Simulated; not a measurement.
# Al, 32 atoms: molecular dynamics on CPU cores

Wanted: a short trajectory of Al in a cell of 32 atoms; the run's time is noted too.

Program: an electronic-structure code early development. Level of theory: run time, molecular dynamics, PBE, PAW. These are calculated values, not measurements.

## Step 1: Starting point

It holds 32 Al; a = 8.100 Å, b = 8.100 Å, c = 8.100 Å, α = 90.00°, β = 90.00°, γ = 90.00°; 16.61 Å³ an atom; space group Fm-3m.

## Step 2: The run

Contents of input.yaml:

```yaml
crystal:
  lattice:
    - [8.1, 0, 0]
    - [0, 8.1, 0]
    - [0, 0, 8.1]
  atoms:
    - { symbol: Al, position: [0.0, 0.0, 0.0] }
    - { symbol: Al, position: [0.0, 0.25, 0.25] }
    - { symbol: Al, position: [0.25, 0.0, 0.25] }
    - { symbol: Al, position: [0.25, 0.25, 0.0] }
    - { symbol: Al, position: [0.0, 0.0, 0.5] }
    - { symbol: Al, position: [0.0, 0.25, 0.75] }
    - { symbol: Al, position: [0.25, 0.0, 0.75] }
    - { symbol: Al, position: [0.25, 0.25, 0.5] }
    - { symbol: Al, position: [0.0, 0.5, 0.0] }
    - { symbol: Al, position: [0.0, 0.75, 0.25] }
    - { symbol: Al, position: [0.25, 0.5, 0.25] }
    - { symbol: Al, position: [0.25, 0.75, 0.0] }
    - { symbol: Al, position: [0.0, 0.5, 0.5] }
    - { symbol: Al, position: [0.0, 0.75, 0.75] }
    - { symbol: Al, position: [0.25, 0.5, 0.75] }
    - { symbol: Al, position: [0.25, 0.75, 0.5] }
    - { symbol: Al, position: [0.5, 0.0, 0.0] }
    - { symbol: Al, position: [0.5, 0.25, 0.25] }
    - { symbol: Al, position: [0.75, 0.0, 0.25] }
    - { symbol: Al, position: [0.75, 0.25, 0.0] }
    - { symbol: Al, position: [0.5, 0.0, 0.5] }
    - { symbol: Al, position: [0.5, 0.25, 0.75] }
    - { symbol: Al, position: [0.75, 0.0, 0.75] }
    - { symbol: Al, position: [0.75, 0.25, 0.5] }
    - { symbol: Al, position: [0.5, 0.5, 0.0] }
    - { symbol: Al, position: [0.5, 0.75, 0.25] }
    - { symbol: Al, position: [0.75, 0.5, 0.25] }
    - { symbol: Al, position: [0.75, 0.75, 0.0] }
    - { symbol: Al, position: [0.5, 0.5, 0.5] }
    - { symbol: Al, position: [0.5, 0.75, 0.75] }
    - { symbol: Al, position: [0.75, 0.5, 0.75] }
    - { symbol: Al, position: [0.75, 0.75, 0.5] }
kpoints:
  mp_grid: { grid: [2, 2, 2] }
hamiltonian:
  xc: pbe
  pseudopotentials: { kind: paw, source: jth }
magnetization:
  spin_polarized: false
scf:
  occupations: { method: fermi_dirac, width: "0.1 eV" }
output:
  forces: true
  stress: false
md:
  ensemble: nve
  temperature: 1800
  timestep: 2.0
  n_steps: 150
  seed: 7
  initial_velocities: maxwell_boltzmann
```

Started as:

```bash
$ dft run input --backend cpu --threads 16 --events-out ev
```

The file ev holds the program's event stream: a line an event, wall_s in seconds from launch. This is an excerpt: events on set-up of hardware, phases and memory, routine notices, empty fields, the tables of k points, levels and occupations and some bookkeeping fields are left out, and numbers are rounded. Long arrays show their count and first entries.

ev, shortened:

```text
{"event":"deck_notice","wall_s":0.042,"data":{"kind":"symmetry_auto_disabled","severity":"warning","detail":"md: disabling space-group detection — thermal motion breaks the input geometry's symmetry, so the full k-mesh is solved, and no spatial operation symmetrises the density"}}
[... left out: 1 deck_notice ...]
{"event":"step_started","wall_s":0.042,"data":{"kind":"md"}}
{"event":"scf_started","wall_s":0.076,"data":{"index":0,"role":"production"}}
[...]
[... left out: 147 density_extrapolation, 147 scf_started, 147 setup, 486 scf_iter, 147 scf_done, 146 md_step ...]
[...]
{"event":"density_extrapolation","wall_s":246.692,"data":{"scheme":"transplant","delta_rho_rms_e_ang3":0.02174,"sad_shift_rms_e_ang3":0.002551,"n_densities":4,"n_orbital_sets":3}}
{"event":"scf_started","wall_s":246.693,"data":{"index":150,"role":"production"}}
[... left out: 1 setup, 5 scf_iter ...]
[...]
{"event":"nscf","wall_s":248.647,"data":{"n_k":8,"n_bands":80,"n_guard_bands":0,"n_alloc":8,"k_batch":1}}
[...]
{"event":"step_finished","wall_s":249.609,"data":{"kind":"md"}}
```

It took 4.2 min on 16 threads of Arm Neoverse V2 (Grace), shared host; peak memory 3 GiB. 

## Step 3: Read from the stream

Residual in the first SCF:

(pass, log10 dr2): (1, 0.4), (2, 0.0), (3, -2.3), (4, -4.5), (5, -5.6), (6, -7.4), (7, -8.8)

Time by stage:

```csv
stage,seconds,share (%)
start-up,0.076,0
first SCF,2.1,1
all after it,250,99
```

Steps of the run:

```
time (fs)  T (K)  potential (meV/atom)  conserved (meV/atom)  SCF passes
      0.0   1800                   0.0                  0.00           7
     18.0    926                 109.7                  0.23           3
     36.0    575                 153.6                  0.22           3
     54.0    884                 114.8                  0.10           3
     72.0    663                 142.6                  0.25           3
     90.0    881                 115.2                  0.14           3
    108.0    854                 118.7                  0.20           3
    126.0    929                 109.2                  0.19           3
    144.0   1108                  86.8                  0.16           3
    162.0   1039                  95.4                  0.16           3
    180.0    782                 127.7                  0.22           5
    198.0    843                 120.0                  0.16           3
    216.0    945                 107.3                  0.18           3
    234.0    958                 105.6                  0.18           3
    252.0   1002                 100.1                  0.18           3
    270.0    941                 107.7                  0.18           3
    288.0    855                 118.6                  0.21           3
```

## Step 4: What came out

```
                              quantity                                                         value
        time per pass of the first SCF                                                         0.3 s
                           free energy                            -17194.7410 eV (-537.3357 eV/atom)
                  electrons solved for                                                            96
                     SCF passes in all                                                           510
                         largest force                                                    1.824 eV/Å
                                 steps                                                150 of 2.00 fs
           temperature, first and last                                                   1800, 909 K
largest change of the conserved energy                                                 0.40 meV/atom
                  time a step (median)                                                         1.6 s
                             wall time  4.2 min (16 threads of Arm Neoverse V2 (Grace), shared host)
```

**Reading.** Of the time up to the last event, 99 % went to the work after the first SCF. At 1.6 s a step, one picosecond costs about 13 min on this hardware. 300 fs are too few for averages.
